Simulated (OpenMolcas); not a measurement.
**A workflow on C2H5FNSi (SMILES C=C[Si](N)F)**

We compute a single-point energy (ROHF/ANO-RCC-MB), then a single-point energy (CASSCF(3,3)/ANO-RCC-VDZP), then an energy scan (CASPT2(3,3)/ANO-RCC-VDZP), then the energy along one coordinate (SC-NEVPT2(3,3)/ANO-RCC-VDZP), then the energy along one coordinate (MC-PDFT[tPBE](3,3)/ANO-RCC-VDZP) of C2H5FNSi. 

The calculation is run with OpenMolcas 26.06.

## (1) Starting point

C2H5FNSi: 10 atoms, total charge 0, spin state doublet. SMILES: `C=C[Si](N)F`. The coordinates come from a PBE0-D4/def2-TZVP relaxation. This is one conformer, not always the lowest.

Bond lengths: C1–C2 1.333 Å, C2–Si3 1.847 Å, Si3–N4 1.701 Å, Si3–F5 1.613 Å, C1–H6 1.086 Å, C1–H7 1.086 Å, C2–H8 1.088 Å, N4–H9 1.005 Å, N4–H10 1.009 Å. Some angles: C1–C2–Si3 123.0°, C2–Si3–N4 109.0°, C2–Si3–F5 107.0°, N4–Si3–F5 114.5°, C1–C2–H8 118.8°, Si3–C2–H8 118.1°, C2–C1–H6 122.1°, C2–C1–H7 121.6°, Si3–N4–H9 122.4°, Si3–N4–H10 121.7°.

## (2) A single-point energy at ROHF/ANO-RCC-MB (DKH2) (run 1)

File coord.xyz:

```xyz
10

C     -0.738300     1.181200    -0.941900
C     -0.674200    -0.150400    -0.917000
Si     0.666000    -1.076600    -0.046200
N      1.160300    -0.187000     1.316700
F      0.086700    -2.544300     0.286300
H     -1.512500     1.711600    -1.489100
H     -0.013900     1.795400    -0.414600
H     -1.408300    -0.721500    -1.482200
H      2.016600    -0.382500     1.806100
H      0.500900     0.322900     1.884900
```

File step1.inp:

```
>>> EXPORT MOLCAS_PRINT=2

&GATEWAY
  Coord = coord.xyz
  Basis = ANO-RCC-MB
  Group = NoSym

&SEWARD

&SCF
  UHF
  Spin = 2
  PrOrbitals = 0

&RASSCF
  FileOrb = $Project.UnaOrb
  Spin = 2
  Nactel = 1 0 0
  Inactive = 23
  Ras2 = 1
  OutOrbitals = Canonical
  OrbListing = Nothing
```

Started as:

```
$ export MOLCAS_MEM=1860
$ pymolcas step1.inp > step1.log
```

Standard output, cut to the lines that bear on the results:

```text
--- Start Module: gateway ---
[...]
--- Stop Module: gateway /rc=_RC_ALL_IS_WELL_ ---
[...]
      Basis functions           34
[...]
--- Start Module: scf ---
[...]
       Convergence after  16 Iterations
[...]
::    Total SCF energy                               -521.9666943366
[...]
      Total spin, S                                     0.5932295624
[...]
--- Stop Module: scf /rc=_RC_ALL_IS_WELL_ ---
--- Start Module: rasscf ---
[...]
      Number of active orbitals                  1
[...]
      Spin quantum number                      0.5
[...]
      Active orbitals                            1
[...]
      Number of CSFs                             1
[...]
      Number of root(s) required                 1
[...]
      Convergence after 11 iterations
[...]
      printout of CI-coefficients larger than  0.05 for root  1
      energy=    -521.961389
      conf/sym  1     Coeff  Weight
             1  u   1.00000 1.00000
      Natural orbitals and occupation numbers for root  1
      sym 1:   1.000000
      ************************************************************************************************************************
      *                                                    Final results                                                     *
[...]
::    RASSCF root number  1 Total energy:   -521.96138914
[...]
      Total electronic charge=   47.000000
      Total            charge=   -0.000000
[...]
      Dipole Moment (debye):
      Origin of the operator (angstrom)=    0.2128   -0.7327    0.0065
                   X=  1.0957E+00               Y=  1.7566E+00               Z=  3.1849E-01           Total=  2.0947E+00
      Quadrupole Moment (debye*angstrom):
[...]
--- Stop Module: rasscf /rc=_RC_ALL_IS_WELL_ ---
[...]
```

It took 3.6 s on 1 thread of Intel Xeon 6975P-C (Granite Rapids), shared host; peak memory 0.39 GiB.

## (3) A single-point energy at CASSCF(3,3)/ANO-RCC-VDZP (DKH2, RICD fitting) (run 2)

coord.xyz is that of step 2.

File step2.inp:

```
>>> EXPORT MOLCAS_PRINT=2

&GATEWAY
 Coord
 coord.xyz
 Basis
 ANO-RCC-MB
 Group
 NoSym

&SEWARD

&RASSCF
 FileOrb
 $CurrDir/step1.RasOrb
 Alter
 2
 1 14 23
 1 25 28
 Spin
 2
 Nactel
 3 0 0
 Inactive
 22
 Ras2
 3
 OrbListing
 Nothing
>>> COPY $Project.RunFile RUNFIL1
>>> COPY $Project.RasOrb INPORB

&GATEWAY
 Coord
 coord.xyz
 Basis
 ANO-RCC-VDZP
 Group
 NoSym
 RICD

&SEWARD
>>> COPY $Project.RunFile RUNFIL2

&EXPBAS

&RASSCF
 FileOrb
 $Project.ExpOrb
 Spin
 2
 Nactel
 3 0 0
 Inactive
 22
 Ras2
 3
 OrbListing
 Nothing
```

Started as:

```
$ export MOLCAS_MEM=1860
$ pymolcas step2.inp > step2.log
```

Standard output, cut to the lines that bear on the results:

```text
--- Start Module: gateway ---
[...]
      Basis functions           34
[...]
      Number of active orbitals                  3
[...]
      Spin quantum number                      0.5
[...]
      Active orbitals                            3
[...]
      Number of CSFs                             8
[...]
      Number of root(s) required                 1
[...]
      Convergence after 17 iterations
[...]
      printout of CI-coefficients larger than  0.05 for root  1
      energy=    -521.971940
      conf/sym  111     Coeff  Weight
             1  2u0   0.99573 0.99147
             8  0u2   0.08260 0.00682
      Natural orbitals and occupation numbers for root  1
      sym 1:   1.983640   1.000393   0.015967
      ************************************************************************************************************************
      *                                                    Final results                                                     *
[...]
::    RASSCF root number  1 Total energy:   -521.97194018
[...]
      Basis functions           99
[...]
      Convergence after 16 iterations
[...]
::    RASSCF root number  1 Total energy:   -522.35900525
[...]
      Total electronic charge=   47.000000
      Total            charge=   -0.000000
[...]
```

It took 9.6 s on 1 thread of Intel Xeon 6975P-C (Granite Rapids), shared host; peak memory 0.38 GiB.

(Continued in part 2 of 4.)
